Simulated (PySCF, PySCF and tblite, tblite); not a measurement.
# C5H10BNSi: a path driven as ring inversion, and NMR exchange, part 2 of 2

PySCF and tblite. Atoms count from 0. The steps go on from the part before.

### 7 Shieldings, start: PBE/pcSseg-1 in dimethylsulfoxide

Job settings and geometry (Å):

```
{"job": {"kind": "nmr", "xc": "PBE", "basis": "pcSseg-1", "solvent": "dimethylsulfoxide", "pop": false}, "charge": 0, "multiplicity": 1}
N      2.530787    -0.645682    -0.830078
B      1.372812    -0.249352    -0.167848
C      0.536800    -1.350922     0.564031
C     -0.781386    -1.523731     0.518179
C     -1.708269    -0.677501    -0.287534
Si    -1.745657     1.104358     0.386257
C     -0.069032     1.913453     0.137203
C      1.088553     1.291151    -0.104128
H      2.821431    -1.605314    -0.915211
H      3.144266    -0.007978    -1.310078
H      1.102732    -2.063611     1.157945
H     -1.250567    -2.320876     1.085575
H     -2.707661    -1.110958    -0.291374
H     -1.367125    -0.640267    -1.323269
H     -2.112696     1.098785     1.811007
H     -2.756217     1.868855    -0.366753
H     -0.070568     3.000417     0.179483
H      1.963038     1.925491    -0.255065
```

Standard output:

```text
coarse grid: 15408 points
cycle   1  E = -564.9059231129  dE =  7.287e-01  |g| = 7.354e-01  |ddm| = 3.936e+00
cycle   2  E = -564.7082221999  dE =  1.977e-01  |g| = 1.124e+00  |ddm| = 1.860e+00
cycle   3  E = -565.0466881376  dE = -3.385e-01  |g| = 1.452e-01  |ddm| = 1.289e+00
cycle   4  E = -565.0509510263  dE = -4.263e-03  |g| = 7.956e-02  |ddm| = 1.728e-01
cycle   5  E = -565.0525960369  dE = -1.645e-03  |g| = 1.392e-02  |ddm| = 7.745e-02
cycle   6  E = -565.0526277858  dE = -3.175e-05  |g| = 9.165e-03  |ddm| = 1.764e-02
cycle   7  E = -565.0526494369  dE = -2.165e-05  |g| = 1.460e-03  |ddm| = 7.825e-03
cycle   8  E = -565.0526498715  dE = -4.347e-07  |g| = 5.404e-04  |ddm| = 1.517e-03
final grid: 143888 points
cycle   9  E = -565.1106495241  dE = -4.038e-05  |g| = 1.505e-02  |ddm| = 4.398e-02
cycle  10  E = -565.1105679451  dE =  8.158e-05  |g| = 2.377e-02  |ddm| = 3.289e-02
cycle  11  E = -565.1107035880  dE = -1.356e-04  |g| = 2.881e-03  |ddm| = 2.004e-02
cycle  12  E = -565.1107055157  dE = -1.928e-06  |g| = 7.100e-04  |ddm| = 2.604e-03
cycle  13  E = -565.1107056352  dE = -1.195e-07  |g| = 1.290e-04  |ddm| = 7.684e-04
cycle  14  E = -565.1107056381  dE = -2.886e-09  |g| = 7.269e-05  |ddm| = 1.496e-04
cycle  15  E = -565.1107056394  dE = -1.298e-09  |g| = 2.231e-05  |ddm| = 7.080e-05
cycle  16  E = -565.1107056395  dE = -1.230e-10  |g| = 5.343e-06  |ddm| = 2.148e-05
converged SCF energy = -565.1107056395

GIAO shielding tensors (ppm)
atom      isotropic    diamagn.    paramagn.     s11        s22        s33       span
  0 N      139.619     315.875    -176.256     42.325    176.525    200.007    157.682
  1 B       61.819     193.382    -131.563     25.829     45.788    113.840     88.011
  2 C       44.158     258.274    -214.116    -70.773     54.973    148.274    219.047
  3 C       34.211     255.908    -221.696    -76.842     27.668    151.808    228.650
  4 C      163.002     254.663     -91.661    146.590    154.682    187.735     41.144
  5 Si     402.862     882.049    -479.187    382.206    390.928    435.451     53.245
  6 C       32.997     258.375    -225.378    -76.234     14.155    161.069    237.302
  7 C       20.170     255.801    -235.631    -93.044     -3.611    157.166    250.211
  8 H       27.119      30.009      -2.889     22.964     25.272     33.122     10.158
  9 H       26.940      29.913      -2.973     22.852     24.743     33.224     10.372
 10 H       25.321      31.604      -6.283     23.061     24.706     28.195      5.134
 11 H       24.650      31.414      -6.763     22.400     24.689     26.863      4.463
 12 H       29.777      29.951      -0.174     25.506     28.144     35.681     10.175
 13 H       29.126      32.397      -3.271     25.768     28.524     33.085      7.317
 14 H       27.199      29.382      -2.182     24.363     25.494     31.742      7.379
 15 H       27.207      29.209      -2.002     24.084     25.240     32.299      8.215
 16 H       24.363      29.404      -5.041     22.600     23.680     26.808      4.209
 17 H       24.180      30.963      -6.783     21.216     23.833     27.491      6.275
```

It took 23 s on 1 thread of Intel Xeon Platinum 8488C, shared host; peak memory 0.84 GiB.

Key values: HOMO -5.67 eV, LUMO -2.00 eV; dipole 2.71 D.

### 8 Shieldings, saddle of leg 1: PBE/pcSseg-1 in dimethylsulfoxide

Job settings and geometry (Å):

```
{"job": {"kind": "nmr", "xc": "PBE", "basis": "pcSseg-1", "solvent": "dimethylsulfoxide", "pop": false}, "charge": 0, "multiplicity": 1}
N      2.634527    -0.462189     0.417001
B      1.396319    -0.214062    -0.165172
C      0.468620    -1.432827    -0.472864
C     -0.840028    -1.607637    -0.317711
C     -1.835987    -0.709961     0.345525
Si    -1.544923     1.176112     0.461245
C     -0.082935     1.869878    -0.483438
C      1.082544     1.242180    -0.641638
H      2.925480    -1.370254     0.738884
H      3.313332     0.255674     0.608368
H      0.996358    -2.277938    -0.912127
H     -1.278943    -2.549924    -0.641201
H     -1.970998    -1.085780     1.365559
H     -2.799855    -0.874008    -0.144503
H     -1.397468     1.536724     1.886022
H     -2.761068     1.840720    -0.044706
H     -0.191593     2.885741    -0.853559
H      1.886616     1.777550    -1.145684
```

Standard output:

```text
coarse grid: 15408 points
cycle   1  E = -564.9017409002  dE =  7.255e-01  |g| = 7.282e-01  |ddm| = 3.954e+00
cycle   2  E = -564.7256035571  dE =  1.761e-01  |g| = 1.088e+00  |ddm| = 1.796e+00
cycle   3  E = -565.0403030065  dE = -3.147e-01  |g| = 1.385e-01  |ddm| = 1.208e+00
cycle   4  E = -565.0441538364  dE = -3.851e-03  |g| = 7.287e-02  |ddm| = 1.574e-01
cycle   5  E = -565.0455135556  dE = -1.360e-03  |g| = 1.458e-02  |ddm| = 7.177e-02
cycle   6  E = -565.0455486710  dE = -3.512e-05  |g| = 9.586e-03  |ddm| = 1.845e-02
cycle   7  E = -565.0455721967  dE = -2.353e-05  |g| = 1.384e-03  |ddm| = 8.209e-03
cycle   8  E = -565.0455725984  dE = -4.017e-07  |g| = 5.082e-04  |ddm| = 1.512e-03
final grid: 143888 points
cycle   9  E = -565.1036982494  dE = -3.067e-05  |g| = 1.469e-02  |ddm| = 3.914e-02
cycle  10  E = -565.1036264050  dE =  7.184e-05  |g| = 2.262e-02  |ddm| = 3.219e-02
cycle  11  E = -565.1037506405  dE = -1.242e-04  |g| = 2.558e-03  |ddm| = 1.950e-02
cycle  12  E = -565.1037521453  dE = -1.505e-06  |g| = 6.134e-04  |ddm| = 2.271e-03
cycle  13  E = -565.1037522330  dE = -8.767e-08  |g| = 1.071e-04  |ddm| = 6.541e-04
cycle  14  E = -565.1037522351  dE = -2.154e-09  |g| = 5.447e-05  |ddm| = 1.211e-04
cycle  15  E = -565.1037522358  dE = -6.930e-10  |g| = 2.039e-05  |ddm| = 5.623e-05
converged SCF energy = -565.1037522358

GIAO shielding tensors (ppm)
atom      isotropic    diamagn.    paramagn.     s11        s22        s33       span
  0 N      143.221     315.839    -172.618     47.655    176.960    205.050    157.394
  1 B       60.359     193.790    -133.430     24.485     41.374    115.220     90.735
  2 C       44.677     258.299    -213.623    -65.121     51.622    147.529    212.651
  3 C       33.706     253.161    -219.455    -75.955     31.407    145.665    221.620
  4 C      164.818     254.021     -89.204    148.015    158.915    187.523     39.507
  5 Si     395.502     882.024    -486.523    356.994    396.497    433.014     76.020
  6 C       39.679     258.874    -219.195    -65.826     22.290    162.573    228.400
  7 C       15.152     256.801    -241.649   -105.250     -4.446    155.153    260.403
  8 H       27.177      30.136      -2.959     23.218     25.143     33.169      9.951
  9 H       27.163      29.858      -2.695     23.142     24.700     33.648     10.507
 10 H       25.410      30.929      -5.518     23.306     24.425     28.501      5.195
 11 H       24.853      30.083      -5.230     22.053     24.630     27.876      5.824
 12 H       29.167      30.167      -0.999     25.230     27.549     34.724      9.494
 13 H       29.343      29.585      -0.242     24.529     28.794     34.705     10.176
 14 H       26.914      29.570      -2.656     24.055     25.287     31.401      7.345
 15 H       27.223      29.377      -2.155     23.648     26.011     32.008      8.360
 16 H       24.675      29.858      -5.183     23.578     23.885     26.562      2.985
 17 H       23.798      30.622      -6.824     20.618     23.970     26.806      6.188
```

Run time: 29 s. Hardware: 1 thread of Intel Xeon Platinum 8488C, shared host; peak memory 0.9 GiB.

This run: HOMO -5.87 eV, LUMO -1.88 eV; dipole 2.53 D.

The fields below are evaluated on a grid from the run's orbitals.

Frontier orbitals at PBE/pcSseg-1, with the share of their density that lies nearest to each atom:

```
orbital  energy (eV)                                  lies on
   HOMO        -5.87  C2, C3 about 28 % each; H12 6 %; N0 6 %
   LUMO        -1.88                C6 21 %; B1 16 %; C7 16 %
```

ELF in a plane through or near 7 of the atoms.

Ten even steps from ' ' (0.00) to '@' (1.00):
```
                                                        
                                                        
                                                        
                              ++%%**..                  
                ..++##--    ==@@@@@@++                  
                ++@@@@@@--..==@@@@@@::                  
                ::%%@@@@******::++++..==%%%%==          
            ..    ::**::@@##%%..++##++@@@@@@@@..        
        ..==++++----##@@****++==******@@@@@@##          
        ::++##%%##::..++++::    ::++++==::..            
        ..--++**++--::**==      ::++++::..              
                ..++@@%%**==--++**::::**%%@@%%++        
                --##++@@==%%==##@@++==@@@@@@@@@@--      
              ++@@@@@@**##==++..##==--%%@@@@@@@@::      
              ++@@@@##::::##@@@@##..  --%%@@@@==        
                ::--..  ..%%@@@@@@--    ....            
                          **@@@@%%..                    
                              ..                        
                                                        
                                                        
```
The map spans 11.6 Å across and 10.9 Å up, centred on the molecule. Atoms in the plane (x, y in Å): C2 (-0.7, 1.4), C3 (0.6, 1.7), C6 (0.2, -1.9), C7 (-1.0, -1.4), H11 (0.9, 2.7), H13 (2.7, 1.2), H16 (0.4, -2.9).

On the surface of density 0.002 e/bohr³ the electrostatic potential runs from -1.10 V near C2 to 1.87 V near H9.

### 9 Kinetics and line shapes

Job settings and geometry (Å):

```
{"job": {"smiles": "NB1C=CC[SiH2]C=C1", "charge": 0, "mult": 1, "motion": "ring", "what": "7-membered ring", "atoms": [1, 2, 3, 4, 5, 6, 7], "ring": [1, 2, 3, 4, 5, 6, 7], "study": "path", "level": {"kind": "nmr", "xc": "PBE", "basis": "pcSseg-1", "solvent": "dimethylsulfoxide"}, "fields": [60, 80, 270], "first": 0, "seed": 756, "kind": "path"}, "charge": 0, "multiplicity": 1}
N      2.530787    -0.645682    -0.830078
B      1.372812    -0.249352    -0.167848
C      0.536800    -1.350922     0.564031
C     -0.781386    -1.523731     0.518179
C     -1.708269    -0.677501    -0.287534
Si    -1.745657     1.104358     0.386257
C     -0.069032     1.913453     0.137203
C      1.088553     1.291151    -0.104128
H      2.821431    -1.605314    -0.915211
H      3.144266    -0.007978    -1.310078
H      1.102732    -2.063611     1.157945
H     -1.250567    -2.320876     1.085575
H     -2.707661    -1.110958    -0.291374
H     -1.367125    -0.640267    -1.323269
H     -2.112696     1.098785     1.811007
H     -2.756217     1.868855    -0.366753
H     -0.070568     3.000417     0.179483
H      1.963038     1.925491    -0.255065
```

Standard output:

```text
stationary points (kcal/mol above the start)
  n  kind          group   xTB      DFT    lowest mode
  0  minimum      C1       0.00     0.00      39.1
  1  saddle       C1       3.51     4.61     -96.2
  2  minimum      C1       0.00     0.00      39.8

GFN2-xTB energies: T/K, barrier G, reaction G (kcal/mol), k forward, k back (1/s)
 150.00     3.39    -0.00   7.13e+07   7.04e+07
 200.00     3.48    -0.00   1.32e+09   1.31e+09
 250.00     3.58    -0.00   7.68e+09   7.64e+09
 298.15     3.70    -0.00   2.41e+10    2.4e+10
 350.00     3.84    -0.00   5.83e+10   5.83e+10
 400.00     3.99    -0.00    1.1e+11    1.1e+11
 500.00     4.32     0.00   2.71e+11   2.71e+11

PBE/pcSseg-1 + D3(BJ), IEF-PCM dimethylsulfoxide energies: T/K, barrier G, reaction G (kcal/mol), k forward, k back (1/s)
 150.00     4.49    -0.00    1.8e+06   1.78e+06
 200.00     4.57    -0.00   8.36e+07   8.28e+07
 250.00     4.68    -0.00   8.45e+08    8.4e+08
 298.15     4.80    -0.00   3.79e+09   3.78e+09
 350.00     4.94    -0.00   1.21e+10    1.2e+10
 400.00     5.08    -0.00   2.78e+10   2.78e+10
 500.00     5.41     0.00   8.98e+10   8.99e+10
```

Barriers by level (kcal/mol; entropies in cal/(mol K)). Zero-point and thermal terms come from xTB in every row. ΔG‡ leaves symmetry out; the rate counts equivalent paths (a factor of 2); effective ΔG‡, where given, is the barrier that would give that rate by Eyring's equation alone:

```csv
level,ΔE‡,with zero-point,ΔH‡,ΔS‡,ΔG‡ (298 K),ΔE of reaction,k at 298 K (1/s),effective ΔG‡
GFN2-xTB,3.51,3.28,2.85,-2.9,3.70,0.00,2.4e+10,3.29
"PBE/pcSseg-1 + D3(BJ), IEF-PCM dimethylsulfoxide",4.61,4.38,3.94,-2.9,4.80,0.00,3.8e+09,4.39
```

Sites that the driver pairs across this motion, and where their lines would merge (no couplings; faster rotations, inversion at nitrogen or exchange between molecules can average them sooner):

```
nucleus  sites: shielding (ppm)  proton frequency (MHz)  spread (Hz)  coalescence (K)  lines at 298 K
$^{1}$H  H12: 29.78; H13: 29.13                      60           39               91               1
$^{1}$H  H12: 29.78; H13: 29.13                      80           52               92               1
$^{1}$H  H12: 29.78; H13: 29.13                     270          176               97               1
```

### 10 Outcome

What follows sums up all 2 parts.

| quantity | value |
| --- | --- |
| barrier (PBE/pcSseg-1 + D3(BJ), IEF-PCM dimethylsulfoxide) | ΔE‡ 4.6, ΔG‡(298 K) 4.8 kcal/mol |
| barrier (GFN2-xTB) | ΔE‡ 3.5 kcal/mol |
| rate at 298 K | 3.8e+09 s⁻¹ |
| end of the path | the start, renumbered or mirrored |
| coalescence of $^{1}$H H12 | 97 K at 270 MHz |

**Reading.** The barrier is 4.6 kcal/mol at the DFT level (xTB: 3.5); with thermal terms and the count of paths the DFT value gives a rate of 3.8e+09 s⁻¹ at 298 K. An error of 1.4 kcal/mol changes that rate tenfold. The $^{1}$H lines of H12 and its partners, 176 Hz apart at 270 MHz, merge at 97 K, so by this path alone the exchange at 298 K is fast for them; other paths were not followed.
